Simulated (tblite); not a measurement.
# GFN2-xTB run of CH4OSSi (SMILES CS[Si]O)

Aim: the energy change on altering one bond length of CH4OSSi at GFN2-xTB, from 2 runs. The job is set up through an ASE script.

The results are computed with tblite 0.8.0.

32 further runs of the same task are left out: 32 set aside as unsound or not needed.

## (1) The molecule

CH4OSSi: 8 atoms, total charge 0, spin state singlet. SMILES: `CS[Si]O`. The shape is that of a PBE0-D4/def2-TZVP optimisation. This is a higher conformer, about 8 kJ/mol above the lowest found by a separate search.

Bond lengths: C1–S2 1.813 Å, S2–Si3 2.160 Å, Si3–O4 1.651 Å, C1–H5 1.091 Å, C1–H6 1.089 Å, C1–H7 1.091 Å, O4–H8 0.961 Å. Angles: C1–S2–Si3 107.1°, S2–Si3–O4 103.8°, S2–C1–H5 111.2°, S2–C1–H6 107.4°, S2–C1–H7 111.2°, Si3–O4–H8 121.8°, H5–C1–H6 108.2°, H5–C1–H7 110.5°, H6–C1–H7 108.2°.

## (2) Energy and forces at GFN2-xTB

xtb_job.py

```python
import json
import numpy as np
from ase import Atoms
from ase.units import Bohr
from tblite.ase import TBLite
from ase.units import Hartree
from ase.units import Debye

atoms = Atoms(["C", "S", "Si", "O", "H", "H", "H", "H"], positions=Bohr * np.array([
    [1.368918, 1.018184, -1.115694],
    [-0.372087, -1.595118, -2.486313],
    [-2.828164, -3.063624, 0.424810],
    [-2.227609, -1.249865, 2.891092],
    [2.536579, 0.390228, 0.463361],
    [2.611413, 1.763492, -2.577775],
    [0.099211, 2.528831, -0.517785],
    [-1.014216, 0.099778, 2.812668],
]))
start = atoms.get_positions()

atoms.calc = TBLite(method="GFN2-xTB", charge=0, accuracy=0.1, spin_polarization=1.0)
print(f"Energy: {atoms.get_potential_energy() / Hartree:.6f} Eh")
print(f"Dipole: {np.linalg.norm(atoms.get_dipole_moment()) / Debye:.4f} D")
print("Charges:", np.round(atoms.get_charges(), 4))
print("Forces (eV/angstrom):")
for a, F in zip(atoms, atoms.get_forces()):
    print(f"{a.symbol:<2} {F[0]:11.6f} {F[1]:11.6f} {F[2]:11.6f}")
json.dump(dict(energy=atoms.get_potential_energy(), forces=atoms.get_forces().tolist(), dipole=atoms.get_dipole_moment().tolist(), charges=atoms.get_charges().tolist(),
               symbols=atoms.get_chemical_symbols(), start=start.tolist(), final=atoms.positions.tolist()), open("results.json", "w"))
```

Run with:

```bash
$ python xtb_job.py
```

Log:

```text
------------------------------------------------------------
  cycle        total energy    energy error   density error
------------------------------------------------------------
      1     -13.10026296349  -1.3193037E+01   2.0949708E-01
      2     -13.23253789874  -1.3227494E-01   9.8927151E-02
      3     -13.23821388076  -5.6759820E-03   6.5438848E-02
      4     -13.23875886131  -5.4498055E-04   3.2259811E-02
      5     -13.23796015175   7.9870957E-04   2.0304384E-02
      6     -13.23943637018  -1.4762184E-03   8.4109409E-03
      7     -13.23971532388  -2.7895369E-04   4.5450922E-03
      8     -13.23977484601  -5.9522138E-05   3.3543125E-03
      9     -13.23983174726  -5.6901246E-05   4.6620163E-04
     10     -13.23983149096   2.5629828E-07   2.4485851E-04
     11     -13.23983185204  -3.6107899E-07   8.4008191E-05
     12     -13.23983186605  -1.4012539E-08   1.1915322E-05
     13     -13.23983186609  -3.9968029E-11   4.2392826E-06
     14     -13.23983186618  -8.8204999E-11   1.2424416E-06
------------------------------------------------------------

 total:                                   0.008 sec
Energy: -13.239832 Eh
Dipole: 2.6454 D
Charges: [-0.0307 -0.3811  0.4707 -0.473   0.0323  0.0506  0.0323  0.2989]
Forces (eV/angstrom):
C     0.281163    0.384938    0.135755
S     0.186156    0.036786   -0.384402
Si   -0.145369    0.293273    1.003913
O    -0.027128   -0.428693   -0.870739
H    -0.073964   -0.057858   -0.042709
H    -0.113310   -0.127703    0.003128
H    -0.031180   -0.096351   -0.026441
H    -0.076369   -0.004392    0.181496
```

Wall time 0.2 s (1 thread of Intel Xeon at 2.70GHz, shared host).

## (3) The distorted shape at the same level

calc.py

```python
# GFN2-xTB energy and gradient with ASE
import json
import numpy as np
from ase import Atoms
from tblite.ase import TBLite
from ase.units import Hartree
from ase.units import Debye

mol = Atoms(
    symbols=["C", "S", "Si", "O", "H", "H", "H", "H"],
    positions=[
        [0.210746, -0.032531, -0.557202],
        [-0.710554, -1.415431, -1.282502],
        [-2.010254, -2.192531, 0.257998],
        [-1.692454, -1.232731, 1.563098],
        [0.828646, -0.364831, 0.278398],
        [0.868246, 0.361869, -1.330902],
        [-0.461154, 0.766869, -0.240802],
        [-0.536700, 0.052800, 1.488400],
    ],
)
start = mol.get_positions()

mol.calc = TBLite(method="GFN2-xTB", accuracy=0.1, spin_polarization=1.0, verbosity=0)
print(f"E: {mol.get_potential_energy() / Hartree:.6f} Eh")
print(f"Dipole: {np.linalg.norm(mol.get_dipole_moment()) / Debye:.4f} D")
for a, q in zip(mol, mol.get_charges()):
    print(f"{a.symbol}{a.index + 1} {q:+.4f}")
print("Forces (eV/angstrom):")
for a, F in zip(mol, mol.get_forces()):
    print(f"{a.symbol:<2} {F[0]:11.6f} {F[1]:11.6f} {F[2]:11.6f}")
json.dump(dict(energy=mol.get_potential_energy(), forces=mol.get_forces().tolist(), dipole=mol.get_dipole_moment().tolist(), charges=mol.get_charges().tolist(),
               symbols=mol.get_chemical_symbols(), start=start.tolist(), final=mol.positions.tolist()), open("results.json", "w"))
```

Run with:

```bash
$ python calc.py
```

Log:

```text
E: -13.145712 Eh
Dipole: 1.2433 D
C1 -0.0430
S2 -0.3264
Si3 +0.4827
O4 -0.4326
H5 +0.0616
H6 +0.0740
H7 +0.0616
H8 +0.1221
Forces (eV/angstrom):
C     0.049540   -0.022333   -0.178169
S     0.473078    0.294137   -0.536869
Si    0.812696    2.495640    3.428576
O     0.721700   -0.561291   -3.031255
H    -0.006673   -0.132611   -0.023399
H    -0.164176   -0.210963   -0.051828
H    -0.109234   -0.043445   -0.066161
H    -1.776931   -1.819133    0.459104
```

Run time: 0.23 s. Hardware: 1 thread of Intel Xeon at 2.70GHz, shared host.

## (4) What came out

Level: GFN2-xTB.

```
                                                         quantity         value
                                        first shape: total energy  -13.23983 Eh
                                       first shape: dipole moment        2.65 D
                            first shape: largest force on an atom    1.056 eV/Å
                                    distorted shape: total energy  -13.14571 Eh
                                   distorted shape: dipole moment        1.24 D
                        distorted shape: largest force on an atom    4.318 eV/Å
energy change with the O4–H8 bond stretched from 0.961 to 1.730 Å      2.561 eV
```

**Reading.** With the O4–H8 bond stretched from 0.961 to 1.730 Å the energy rises by 2.56 eV (247 kJ/mol). The first shape isn't relaxed at this level, so the change isn't measured from a minimum. The largest force (first shape) is 1.06 eV/Å: the shape isn't a stationary point for this species at this level.
